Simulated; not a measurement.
**CdHg3S4: from a guess to a relaxed structure**

Aim: relax a trial structure of CdHg3S4 and see where it ends.

Program: an electronic-structure code. Level of theory: DFT PBE, scalar-relativistic, plane waves, PAW. These are calculated values, not measurements.

1 further run of the same task is left out (it didn't finish).

### Step 1. The system as given

It takes space group P-4m2 (No. 115, tetragonal). Conventional cell: a = 4.132 Å, b = 4.132 Å, c = 11.687 Å, α = 90.00°, β = 90.00°, γ = 90.00°. Cd (site symmetry -4m2) is surrounded by 4 S at 2.53 Å. Hg (site symmetry 2mm) is surrounded by 4 S at 2.53 Å. Around Hg (site symmetry -4m2) lie 4 S at 2.53 Å. S (site symmetry 2mm) is surrounded by 4 Hg at 2.53 Å. S (site symmetry 2mm) is surrounded by 2 Cd at 2.53 Å and 2 Hg at 2.53 Å.

As a file:

```cif
data_structure
_symmetry_space_group_name_H-M 'P-4m2'
_symmetry_Int_Tables_number 115
_cell_length_a 4.1320
_cell_length_b 4.1320
_cell_length_c 11.6871
_cell_angle_alpha 90.000
_cell_angle_beta 90.000
_cell_angle_gamma 90.000
_cell_volume 199.54
loop_
_atom_site_label
_atom_site_type_symbol
_atom_site_symmetry_multiplicity
_atom_site_Wyckoff_symbol
_atom_site_fract_x
_atom_site_fract_y
_atom_site_fract_z
_atom_site_occupancy
Cd1 Cd 1 c 0.50000 0.50000 0.50000 1
Hg1 Hg 2 e 0.00000 0.00000 0.75000 1
Hg2 Hg 1 b 0.50000 0.50000 0.00000 1
S1 S 2 g 0.50000 0.00000 0.87500 1
S2 S 2 g 0.50000 0.00000 0.37500 1
```

The start is an ordering of an alloy on its end members' structure types: elements ordered on the sites of the CdS type, Cd/Hg on Cd (P-4m2, No. 115).

### Step 2. A first look at the guess

input.yaml reads:

```yaml
crystal:
  lattice:
    - [4.13201507, 0.0, 0.0]
    - [0.0, 4.13201507, 0.0]
    - [0.0, 0.0, 11.68710351]
  atoms:
    - { symbol: Cd, position: [0.5, 0.5, 0.5] }
    - { symbol: Hg, position: [0.0, 0.0, 0.75] }
    - { symbol: Hg, position: [0.5, 0.5, 0.0] }
    - { symbol: Hg, position: [0.0, 0.0, 0.25] }
    - { symbol: S, position: [0.5, 0.0, 0.875] }
    - { symbol: S, position: [0.0, 0.5, 0.125] }
    - { symbol: S, position: [0.5, 0.0, 0.375] }
    - { symbol: S, position: [0.0, 0.5, 0.625] }
basis:
  ecutwfc: 420
kpoints:
  mp_grid: { grid: [4, 4, 2] }
hamiltonian:
  xc: pbe
scf:
  occupations: { method: gaussian, width: 0.1 }
  lower_state_search: "off"
output:
  forces: true
  stress: true
  eigenvalues: true
```

Run with:

```bash
$ dft run input.yaml --threads 1 --pin off --max-ram 2560MiB --backend cpu --events-out ev --progress --plain --runs-dir out
```

Log, shortened:

```text
[...]
SCF converged after 6 iterations
Free energy (F): -53305.004798 eV
[...]
E sigma→0 (E₀):  -53305.002185 eV
Entropy (-TS):   -0.005225 eV (-0.653 meV/atom)
Fermi energy:    8.070278 eV
[...]
--- Forces (eV/Å), atoms counted from 1 ---
  atom   1  Cd     0.00000000     0.00000000     0.00000000
  atom   2  Hg     0.00000000     0.00000000    -0.01110048
  atom   3  Hg    -0.00000000     0.00000000     0.00000000
  atom   4  Hg    -0.00000000     0.00000000     0.01110048
  atom   5  S     -0.00000000     0.00000000     0.00379930
  atom   6  S     -0.00000000     0.00000000    -0.00379930
  atom   7  S     -0.00000000     0.00000000     0.20899677
  atom   8  S      0.00000000     0.00000000    -0.20899677
[...]
--- Stress (GPa, compression-positive) ---
        4.205233       0.000000       0.000000
        0.000000       4.205233       0.000000
        0.000000       0.000000       4.005439
  P = ⅓ Tr σ = 4.1386 GPa (41.386 kbar)
--- Band table (eV; the first three rows and the last of 12) ---
[...]
```

It took 5 s on 1 thread of Intel Xeon 6975P-C (Granite Rapids), shared host; peak memory 0.5 GiB.

A cheap, loose relaxation comes first.

### Step 3. A loose first relaxation

input.yaml: that of step 2 with these lines changed.

```diff
@@ -27 +27,6 @@
   eigenvalues: true
+relax:
+  adjacent_minimum: "off"
+  f_tol: 0.04
+  max_steps: 70
+  cell: { stress_tol: 0.4 }
```

Run with:

```bash
$ dft run input.yaml --threads 1 --pin off --max-ram 2560MiB --backend cpu --events-out ev --progress --plain --runs-dir out
```

Log:

```text
Warning: RAYON_NUM_THREADS=1 ignored (pool sized by the plan → 1); use --threads N
Engine: dft, x86_64-unknown-linux-gnu
Pseudopotentials: kind: paw
Pseudopotential: Cd, paw, valence charge 20, recommended cutoff 420 eV (normal), Cd.paw
Pseudopotential: Hg, paw, valence charge 20, recommended cutoff 420 eV (normal), Hg.paw
Pseudopotential: S, paw, valence charge 6, recommended cutoff 420 eV (normal), S.paw
Functional definition: PBE
  parameter kappa = 0.804
  parameter beta = 0.06672455060314922
  exchange = pbe_x(kappa = kappa, mu = beta*pi^2/3)
  correlation = pbe_c(beta = beta)
Crystal: 8 atoms, lattice volume = 199.540 Å³
Basis set: ecut = 420 eV, 3887 PW (Γ), exchange–correlation on 60×60×160 points (8 copies of the dense FFT grid, shifted against one another)
Bands: 63, of which v1, the nominal top of the filled ones, is band 52 counted from 1 (51 counted from 0)
Symmetry: 8 space group operations
Space group: P-4m2 (ITA 115), of the structure as read, at distance tolerance 5.8e-5 Å
k-points: 12 of 32
Non-local potential: Cd, projectors of the file, l = 0: 3, l = 1: 2, l = 2: 2, l = 3: 1
Non-local potential: Hg, projectors of the file, l = 0: 3, l = 1: 2, l = 2: 2, l = 3: 1
Non-local potential: S, projectors of the file, l = 0: 2, l = 1: 2, l = 2: 2
PAW form: soft (Blöchl's): semilocal exchange-correlation on the pseudo side does not see the compensation charge
PAW one-centre angular grid: Cd, 590 points (default); XC on 64 Gauss nodes
PAW one-centre angular grid: Hg, 590 points (default); XC on 64 Gauss nodes
PAW one-centre angular grid: S, 110 points (default); XC on 64 Gauss nodes
Initial density: superposition of atomic densities (neutral atoms: chi_scale 0, normalization atom), corrected by the library's trained network
Initial wavefunctions: pseudopotential atomic-orbital guess
Functional: x = pbe(κ = 0.804, μ = 0.2195149727645171), c = pbe(β = 0.06672455060314922)
SCF iter   1: F=—  HF=-53305.000138 eV  |F-HF|=—  |Δ(HF+E_count)|=         —  Δρ=9.44e-4  dr2=1.61e-3  ethr=1.77e-3  ⟨swp⟩=6.5  Hψ=2732  notcnv=0  defer=16
preconditioner: auto → LDOS  [insulator: Δε(μ)=1.239 eV  Ē_g=10.813 eV  σ=0.100 eV  W_gap=0.66  n_scr=56 (ndim 8)  ℏωp=22.3 eV  f_vac=0.123  D(μ)=1.04/eV (n_scr^D=2)  ε∞_Penn≈5.3  β→1.0]
SCF iter   2: F=—  HF=-53305.004483 eV  |F-HF|=—  |Δ(HF+E_count)|=   4.34e-3  Δρ=5.35e-4  dr2=5.25e-4  ethr=1.55e-6  ⟨swp⟩=3.0  Hψ=1656  notcnv=0  defer=17
SCF iter   3: F=—  HF=-53305.004344 eV  |F-HF|=—  |Δ(HF+E_count)|=   1.40e-4  Δρ=1.55e-4  dr2=4.61e-5  ethr=5.05e-7  ⟨swp⟩=2.0  Hψ=1278  notcnv=0  defer=17
SCF iter   4: F=—  HF=-53305.004796 eV  |F-HF|=—  |Δ(HF+E_count)|=   4.53e-4  Δρ=4.68e-5  dr2=3.38e-6  ethr=4.43e-8  ⟨swp⟩=2.0  Hψ=1285  notcnv=0  defer=17
SCF iter   5: F=—  HF=-53305.004798 eV  |F-HF|=—  |Δ(HF+E_count)|=   1.27e-6  Δρ=1.73e-5  dr2=6.81e-7  ethr=3.25e-9  ⟨swp⟩=2.0  Hψ=1273  notcnv=0  defer=17
SCF iter   6: F=-53305.004798 eV  HF=-53305.004798 eV  |F-HF|=7.92e-9  |Δ(HF+E_count)|=   1.24e-7  Δρ=4.02e-6  dr2=2.68e-8  ethr=9.62e-11  ⟨swp⟩=8.1  Hψ=3576  notcnv=0
SCF 1 converged in 6 iterations: F = -53305.004798 eV  dr2 = 2.68e-8
relax step   1: F+E_penalty+E_count = -53305.00479750 eV  Δ(F+E_penalty+E_count) = +0.000e0 eV  max|allowed force component| = 2.090e-1 eV/Å  Δτ_max = 0.0000 Å  P = +4.139 GPa  Ω = 199.540 Å³  (6 SCF iters, dr2 threshold 1.00e-7 eV, accepted)
Crystal: 8 atoms, lattice volume = 214.658 Å³
Basis set: ecut = 420 eV, 4167 PW (Γ), exchange–correlation on 60×60×160 points (8 copies of the dense FFT grid, shifted against one another)
Initial density: handed on by an earlier stage of this run
Initial wavefunctions: those handed on with the density
iter 1 solved again at ethr=8.34e-5 eV; its pass at ethr=3.10e-3 eV (dr2=8.67e-2 eV) is discarded
SCF iter   1: F=—  HF=-53305.197220 eV  |F-HF|=—  |Δ(HF+E_count)|=         —  Δρ=3.51e-3  dr2=8.91e-2  ethr=8.34e-5  ⟨swp⟩=1.5  Hψ=3242  notcnv=0
preconditioner: auto → LDOS  [insulator: Δε(μ)=1.140 eV  Ē_g=10.484 eV  σ=0.100 eV  W_gap=0.65  n_scr=56 (ndim 8)  ℏωp=21.5 eV  f_vac=0.152  D(μ)=0.98/eV (n_scr^D=2)  ε∞_Penn≈5.2  β→1.0]
SCF iter   2: F=—  HF=-53305.190063 eV  |F-HF|=—  |Δ(HF+E_count)|=   7.16e-3  Δρ=2.53e-3  dr2=4.15e-2  ethr=8.34e-5  ⟨swp⟩=2.6  Hψ=1332  notcnv=0  defer=2
SCF iter   3: F=—  HF=-53305.180031 eV  |F-HF|=—  |Δ(HF+E_count)|=   1.00e-2  Δρ=5.88e-4  dr2=2.06e-3  ethr=3.99e-5  ⟨swp⟩=2.0  Hψ=1118  notcnv=0  defer=3
SCF iter   4: F=—  HF=-53305.179567 eV  |F-HF|=—  |Δ(HF+E_count)|=   4.64e-4  Δρ=1.32e-4  dr2=4.17e-5  ethr=1.98e-6  ⟨swp⟩=2.0  Hψ=1081  notcnv=0  defer=2
SCF iter   5: F=—  HF=-53305.179950 eV  |F-HF|=—  |Δ(HF+E_count)|=   3.84e-4  Δρ=3.10e-5  dr2=1.29e-6  ethr=4.01e-8  ⟨swp⟩=2.0  Hψ=1103  notcnv=0  defer=2
SCF iter   6: F=-53305.179951 eV  HF=-53305.179951 eV  |F-HF|=1.25e-7  |Δ(HF+E_count)|=   8.34e-7  Δρ=1.06e-5  dr2=2.27e-7  ethr=7.69e-10  ⟨swp⟩=8.9  Hψ=3290  notcnv=0
SCF 2 converged in 6 iterations: F = -53305.179951 eV  dr2 = 2.27e-7
relax step   2: F+E_penalty+E_count = -53305.17995118 eV  Δ(F+E_penalty+E_count) = -1.752e-1 eV  max|allowed force component| = 2.917e-2 eV/Å  Δτ_max = 0.0385 Å  P = -0.202 GPa  Ω = 214.658 Å³  energy of the carried Pulay correction = -2.989e-3 eV  (6 SCF iters, dr2 threshold 8.00e-7 eV, accepted)
Initial wavefunctions: pseudopotential atomic-orbital guess (no wavefunctions were taken with the density)
iter 1 solved again at ethr=1.77e-7 eV; its pass at ethr=3.10e-3 eV (dr2=1.84e-4 eV) is discarded
SCF iter   1: F=—  HF=-53305.177675 eV  |F-HF|=—  |Δ(HF+E_count)|=         —  Δρ=2.91e-4  dr2=1.06e-5  ethr=1.77e-7  ⟨swp⟩=3.8  Hψ=4920  notcnv=0
preconditioner: auto → LDOS  [insulator: Δε(μ)=1.143 eV  Ē_g=10.465 eV  σ=0.100 eV  W_gap=0.65  n_scr=56 (ndim 8)  ℏωp=21.5 eV  f_vac=0.147  D(μ)=0.98/eV (n_scr^D=2)  ε∞_Penn≈5.2  β→1.0]
SCF iter   2: F=—  HF=-53305.182631 eV  |F-HF|=—  |Δ(HF+E_count)|=   4.96e-3  Δρ=5.33e-5  dr2=4.10e-6  ethr=1.02e-8  ⟨swp⟩=2.0  Hψ=1391  notcnv=0  defer=2
SCF iter   3: F=—  HF=-53305.182537 eV  |F-HF|=—  |Δ(HF+E_count)|=   9.43e-5  Δρ=2.17e-5  dr2=6.80e-7  ethr=3.94e-9  ⟨swp⟩=2.0  Hψ=1337  notcnv=0  defer=2
SCF iter   4: F=—  HF=-53305.182541 eV  |F-HF|=—  |Δ(HF+E_count)|=   4.24e-6  Δρ=3.45e-6  dr2=1.57e-8  ethr=6.53e-10  ⟨swp⟩=2.1  Hψ=1295  notcnv=0  defer=2
SCF iter   5: F=-53305.182541 eV  HF=-53305.182541 eV  |F-HF|=7.39e-9  |Δ(HF+E_count)|=   2.97e-7  Δρ=8.17e-7  dr2=1.04e-9  ethr=4.92e-12  ⟨swp⟩=6.6  Hψ=2847  notcnv=0
SCF 3 converged in 5 iterations: F = -53305.182541 eV  dr2 = 1.04e-9
relax step   3: F+E_penalty+E_count = -53305.18254145 eV  Δ(F+E_penalty+E_count) = -2.590e-3 eV  max|allowed force component| = 2.927e-2 eV/Å  Δτ_max = 0.0000 Å  P = -0.211 GPa  Ω = 214.658 Å³  stress off target by 2.65e-1 GPa  SCF on the basis re-selected at this cell (its energy is not comparable with the rows above)  (5 SCF iters)
basis re-selected at this cell: Δ(F+E_penalty+E_count) = -2.590e-3 eV, ΔP = -0.009 GPa vs the last step (what re-selecting the basis moved, of the pressure what is left beyond the Pulay correction that the steps carried, after the strain that the cell walked since its last selection, with what the two solves' SCF thresholds leave and, on support functions, any second-order correction that the steps lacked; it is no measure of the basis error at this ecutwfc). This SCF's stress stands 2.65e-1 GPa from its target on what of the cell is left free (relax.cell.stress_tol is 4.00e-1 GPa) and its largest allowed force component is 2.93e-2 eV/Å (relax.f_tol is 4.00e-2 eV/Å): within both
SCF converged after 5 iterations
Free energy (F): -53305.182541 eV
Harris-Foulkes:  -53305.182541 eV  (|F-HF|=7.39e-9)
Internal energy: -53305.177653 eV  (E = F + TS)
E sigma→0 (E₀):  -53305.180097 eV
Entropy (-TS):   -0.004888 eV (-0.611 meV/atom)
Fermi energy:    6.930040 eV
--- Per-component energies (eV) ---
  E_band       = -2071.468132
  E_kinetic    = 2734.233609
  E_local      = -14718.005697  (includes V_loc(G=0)·N_el)
  E_nonlocal   = 367.611352
  E_hartree    = 6388.544960
  E_xc         = -1221.674816
  E_vxc        = -1351.848861  (∫ρ·V_xc dr)
  E_paw        = -36316.931409  (= ΣΔE_a)
  E_vpaw       = -1880.552075  (= ΣTr[D̂ρ^β])
  E_aug_tail   = 0.002803  (compensation charges beyond the density's cutoff)
  E_ewald      = -10538.958454
  E_smearing   = -0.004888  (= −TS)
  E_closure    = 0.000000  (closes the sum)
  Σ components = -53305.182541   (vs F -53305.182541, Δ=0.00e0)
--- Forces (eV/Å), atoms counted from 1 ---
  atom   1  Cd    -0.00000000     0.00000000     0.00000000
  atom   2  Hg    -0.00000000     0.00000000     0.01303565
  atom   3  Hg    -0.00000000     0.00000000     0.00000000
  atom   4  Hg    -0.00000000     0.00000000    -0.01303565
  atom   5  S      0.00000000    -0.00000000     0.00044914
  atom   6  S      0.00000000    -0.00000000    -0.00044914
  atom   7  S      0.00000000    -0.00000000    -0.02927239
  atom   8  S      0.00000000    -0.00000000     0.02927239
  max |Σ_I F_I| component: 2.28e-16 eV/Å
--- Stress (GPa, compression-positive) ---
       -0.183921      -0.000000       0.000000
       -0.000000      -0.183921      -0.000000
        0.000000      -0.000000      -0.264542
  P = ⅓ Tr σ = -0.2108 GPa (-2.108 kbar)
--- Band table (eV; the first three rows and the last of 12) ---
  k-point 0: bands = ["-106.9479", "-106.9479", "-106.9435", "-94.6598", "-55.7343", "-55.7292", "-55.7292", "-55.4228", "-55.4228", "-55.4228", "-55.4228", "-55.4188", "-55.4188", "-55.4168", "-55.4167", "-55.4167", "-5.6778", "-5.3978", "-5.3560", "-5.0825", "-0.8666", "-0.8666", "-0.7525", "-0.6962", "-0.5498", "0.3706", "0.4298", "0.4298", "0.4379", "0.5820", "0.5820", "0.7384", "0.8033", "0.8033", "0.9613", "1.0893", "1.1345", "1.1762", "1.2237", "1.2970", "2.5616", "4.0601", "4.5109", "4.9149", "4.9149", "5.7542", "5.7542", "5.9380", "5.9380", "6.7324", "6.8900", "6.9035", "6.9035", "9.3203", "9.5627", "10.3600", "10.4741", "11.2065", "11.3411", "13.0993", "13.0993", "13.1028", "14.5241"]
  k-point 1: bands = ["-106.9479", "-106.9479", "-106.9435", "-94.6598", "-55.7343", "-55.7292", "-55.7292", "-55.4228", "-55.4228", "-55.4228", "-55.4228", "-55.4188", "-55.4188", "-55.4168", "-55.4167", "-55.4167", "-5.6263", "-5.5495", "-5.1799", "-5.1581", "-0.8665", "-0.8665", "-0.7513", "-0.6963", "-0.5498", "0.3611", "0.4173", "0.4173", "0.4624", "0.6111", "0.6111", "0.7642", "0.7857", "0.7857", "0.9574", "1.0917", "1.1341", "1.1753", "1.1771", "1.2233", "2.9900", "3.3370", "5.1049", "5.1049", "5.2648", "5.2648", "5.2822", "5.7547", "6.4688", "6.4688", "6.6678", "6.6678", "8.0461", "8.3115", "10.0094", "10.3681", "10.5597", "10.7428", "12.2830", "12.3721", "13.4926", "13.4926", "13.5164"]
  k-point 2: bands = ["-106.9479", "-106.9479", "-106.9435", "-94.6598", "-55.7343", "-55.7293", "-55.7292", "-55.4229", "-55.4228", "-55.4228", "-55.4228", "-55.4190", "-55.4188", "-55.4168", "-55.4168", "-55.4167", "-5.5232", "-5.3203", "-5.2849", "-5.0952", "-0.8575", "-0.8316", "-0.6536", "-0.6239", "-0.5872", "0.4716", "0.4751", "0.4868", "0.5636", "0.5867", "0.6824", "0.7367", "0.8289", "0.9564", "1.0352", "1.1037", "1.1300", "1.1472", "1.1753", "1.4736", "2.3893", "3.1900", "3.4683", "4.4168", "4.8353", "5.2763", "5.8796", "5.8804", "5.9427", "6.0442", "6.2286", "6.7121", "8.4674", "9.0790", "9.4641", "10.4896", "11.7181", "12.3755", "12.4807", "12.6030", "13.4526", "13.5583", "13.6320"]
  k-point 11: bands = ["-106.9479", "-106.9479", "-106.9435", "-94.6598", "-55.7343", "-55.7294", "-55.7294", "-55.4231", "-55.4231", "-55.4227", "-55.4227", "-55.4191", "-55.4191", "-55.4169", "-55.4169", "-55.4167", "-5.1087", "-5.1087", "-5.0656", "-5.0656", "-0.7337", "-0.7206", "-0.5821", "-0.4906", "-0.4906", "0.5934", "0.6395", "0.6964", "0.8077", "0.8077", "0.8926", "0.9185", "0.9872", "1.0330", "1.1797", "1.1949", "1.2783", "1.2783", "1.6139", "1.6139", "2.2718", "2.3833", "2.3920", "2.9266", "4.7374", "4.7374", "4.7711", "4.7711", "4.8209", "4.8465", "4.9557", "4.9789", "10.2228", "10.3323", "10.3645", "11.0534", "11.0534", "11.2334", "11.2334", "11.4291", "15.0229", "15.1361", "15.1728"]
--- Relaxed structure (2 steps of the walk, 2 accepted, 1 SCFs on fresh bases) ---
  F+E_penalty+E_count = -53305.18254145 eV   max|allowed force component| = 2.927e-2 eV/Å   (the final SCF, on the basis selected at the relaxed cell)
  cell:  # Å, volume = 214.6578 Å³
    - [4.240552338499622, -1.0894704988219938e-33, 1.3618381235274923e-34]
    - [-1.0894704988219938e-33, 4.240552338499622, 0.0]
    - [3.851859890126192e-34, 0.0, 11.937181127607346]
  atoms:
    - { symbol: Cd, position: [0.5, 0.5, 0.5] }
    - { symbol: Hg, position: [6.181279792541189e-35, 4.118046071574423e-84, 0.7477237055780935] }
    - { symbol: Hg, position: [0.5, 0.5, 7.421528672577006e-20] }
    - { symbol: Hg, position: [-6.636455034996357e-35, -5.147557589468029e-84, 0.25227629442190663] }
    - { symbol: S, position: [0.5, -2.0394370980251277e-68, 0.8739150417247574] }
    - { symbol: S, position: [-6.053830724653742e-35, 0.5, 0.12608495827524266] }
    - { symbol: S, position: [0.5, -8.828098385675587e-69, 0.3782910478846692] }
    - { symbol: S, position: [6.763904102883805e-35, 0.5, 0.6217089521153308] }
```

It took 17 s on 1 thread of Intel Xeon 6975P-C (Granite Rapids), shared host; peak memory 0.54 GiB.

Step by step:

```
step  E - E(step 1) (eV/cell)  largest force component (eV/Å)  pressure (GPa)  volume (Å³)
   1                   0.0000                          0.2090            4.14       199.54
   2                  -0.1752                          0.0292           -0.20       214.66
   3                  -0.1777                          0.0293           -0.21       214.66
```

Step 1 is the start. Step 3 repeats the geometry before it on a plane-wave basis chosen anew for that cell, so its energy need not be comparable with the rows above.

|  | before | after | change |
| --- | --- | --- | --- |
| a (Å) | 4.132 | 4.241 | +2.6 % |
| b (Å) | 4.132 | 4.241 | +2.6 % |
| c (Å) | 11.687 | 11.937 | +2.1 % |
| volume (Å³/atom) | 24.94 | 26.83 | +7.6 % |
| shortest distance (Å) | 2.530 | 2.570 | +1.6 % |
| space group (0.01 Å) | P-4m2 | P-4m2 | same |

The run keeps the 8 symmetry operations of the start, so it could not have lowered the symmetry.

(Part 1 of 2 ends here.)
